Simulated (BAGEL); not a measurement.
# UHF/def2-TZVPP (density fitting with qzvpp-jkfit) run of BNH3 (SMILES B[NH])

Aim: the electronic atomisation energy of BNH3 at UHF/def2-TZVPP (density fitting with qzvpp-jkfit), from 4 runs. 

The results are computed with BAGEL 1.2.2.

17 further runs of the same task are left out: 17 set aside as unsound or not needed.

## 1. The molecule

BNH3: 5 atoms, total charge 0, spin state doublet. As SMILES, `B[NH]`. The shape is that of a PBE0-D4/def2-TZVP optimisation.

Bond lengths: B1–N2 1.329 Å, B1–H3 1.210 Å, B1–H4 1.204 Å, N2–H5 0.999 Å. Angles: B1–N2–H5 163.9°, N2–B1–H3 118.8°, N2–B1–H4 121.2°, H3–B1–H4 119.9°.

## 2. A single-point energy at UHF/def2-TZVPP (density fitting with qzvpp-jkfit)

Contents of input.json:

```json
{ "bagel" : [

{
  "title" : "molecule",
  "basis" : "tzvpp",
  "df_basis" : "qzvpp-jkfit",
  "angstrom" : true,
  "geometry" : [
    { "atom" : "B", "xyz" : [   -0.310800,   -0.370100,   -0.091600 ] },
    { "atom" : "N", "xyz" : [    0.531200,    0.655200,   -0.019800 ] },
    { "atom" : "H", "xyz" : [   -0.414800,   -1.107400,    0.862500 ] },
    { "atom" : "H", "xyz" : [   -0.964100,   -0.573100,   -1.081900 ] },
    { "atom" : "H", "xyz" : [    1.208400,    1.321700,    0.289300 ] }
  ]
},
{
  "title" : "uhf",
  "nopen" : 1
},
{
  "title" : "print",
  "file" : "orbitals.molden",
  "orbitals" : true
}

]}
```

Run with:

```sh
$ BAGEL_NUM_THREADS=1 BAGEL input.json > input.out
```

The program printed:

```text
* using 1 threads per process

  ===============================================================
  ===============================================================

  *** Geometry ***

  { "atom" : "B", "xyz" : [     -0.587327,     -0.699388,     -0.173099 ] },
  { "atom" : "N", "xyz" : [      1.003823,      1.238149,     -0.037417 ] },
  { "atom" : "H", "xyz" : [     -0.783858,     -2.092683,      1.629889 ] },
  { "atom" : "H", "xyz" : [     -1.821885,     -1.083002,     -2.044495 ] },
  { "atom" : "H", "xyz" : [      2.283545,      2.497651,      0.546698 ] },

  Number of auxiliary basis functions:      206

  Since a DF basis is specified, we compute 2- and 3-index integrals:
    o Being stored without compression. Storage requirement is 0.018 GB

  Number of basis functions:      104
  Number of electrons      :       15

    * METHOD: MOLECULE                             0.07

  *** Open-shell HF ***

  === Nuclear Repulsion ===
    27.1481358065

      * DIIS with orbital gradients will be used.

  === UHF iteration (tzvpp) ===
      0        -80.64861359          0.04752760           0.02
      1        -80.74803032          0.03979273           0.03
      2        -80.81142363          0.02638891           0.03
[... 16 lines of this table left out ...]
     19        -80.87561962          0.00000001           0.03
    * SCF iteration converged.

    * S^2 (UHF) is 0.7739

    * Permanent dipole moment:
           (   -0.435659,    -0.457156,    -0.154422) a.u.

    * METHOD: UHF                                  0.60

    * METHOD: PRINT                                0.03

  ===============================================================
```

Run time: 0.83 s. Hardware: 1 thread of Arm Neoverse V1, shared host.

## 3. The B atom

Contents of hf.json:

```json
{ "bagel" : [

{
  "title" : "molecule",
  "basis" : "tzvpp",
  "df_basis" : "qzvpp-jkfit",
  "angstrom" : true,
  "geometry" : [
    { "atom" : "B", "xyz" : [    0.000000,    0.000000,    0.000000 ] }
  ]
},
{
  "title" : "uhf",
  "nopen" : 1
},
{
  "title" : "print",
  "file" : "orbitals.molden",
  "orbitals" : true
}

]}
```

Run the same way, it converges to -24.53233 Eh (log not shown).

## 4. The H atom at the same level

Contents of input.json:

```json
{ "bagel" : [

{
  "title" : "molecule",
  "basis" : "tzvpp",
  "df_basis" : "qzvpp-jkfit",
  "angstrom" : true,
  "geometry" : [
    { "atom" : "H", "xyz" : [       0.000000,       0.000000,       0.000000 ] }
  ]
},

{
  "title" : "uhf",
  "nopen" : 1
},

{
  "title" : "print",
  "file" : "orbitals.molden",
  "orbitals" : true
}

]}
```

Run the same way, it converges to -0.49981 Eh (log not shown).

## 5. The N atom at the same level

Contents of input.json:

```json
{ "bagel": [

{
  "title": "molecule",
  "basis": "tzvpp",
  "df_basis": "qzvpp-jkfit",
  "angstrom": "true",
  "geometry": [
    { "atom": "N", "xyz": [    0.000000,    0.000000,    0.000000 ] }
  ]
},
{ "title": "uhf", "nopen": 3 },
{ "title": "print", "file": "orbitals.molden", "orbitals": "true" }

]}
```

Run the same way, it converges to -54.40274 Eh (log not shown).

## 6. Summary of results

At UHF/def2-TZVPP (density fitting with qzvpp-jkfit):

| quantity | value |
| --- | --- |
| molecule: total energy | -80.87562 Eh |
| molecule: dipole moment | 1.65 D |
| molecule: ⟨S²⟩ | 0.774 |
| B atom: total energy | -24.53233 Eh |
| B atom: dipole moment | 0.00 D |
| B atom: ⟨S²⟩ | 0.761 |
| H atom: total energy | -0.49981 Eh |
| H atom: dipole moment | 0.00 D |
| H atom: ⟨S²⟩ | 0.750 |
| N atom: total energy | -54.40274 Eh |
| N atom: dipole moment | 0.00 D |
| N atom: ⟨S²⟩ | 3.758 |
| electronic atomisation energy | 12.003 eV |

What this shows: Taking the molecule apart into free atoms costs 12.00 eV (277 kcal/mol), before zero-point energy and without spin-orbit coupling. Hartree–Fock lacks the correlation of the bonding pairs, which as a rule makes this value much too low; in minimal bases other errors can mask that.
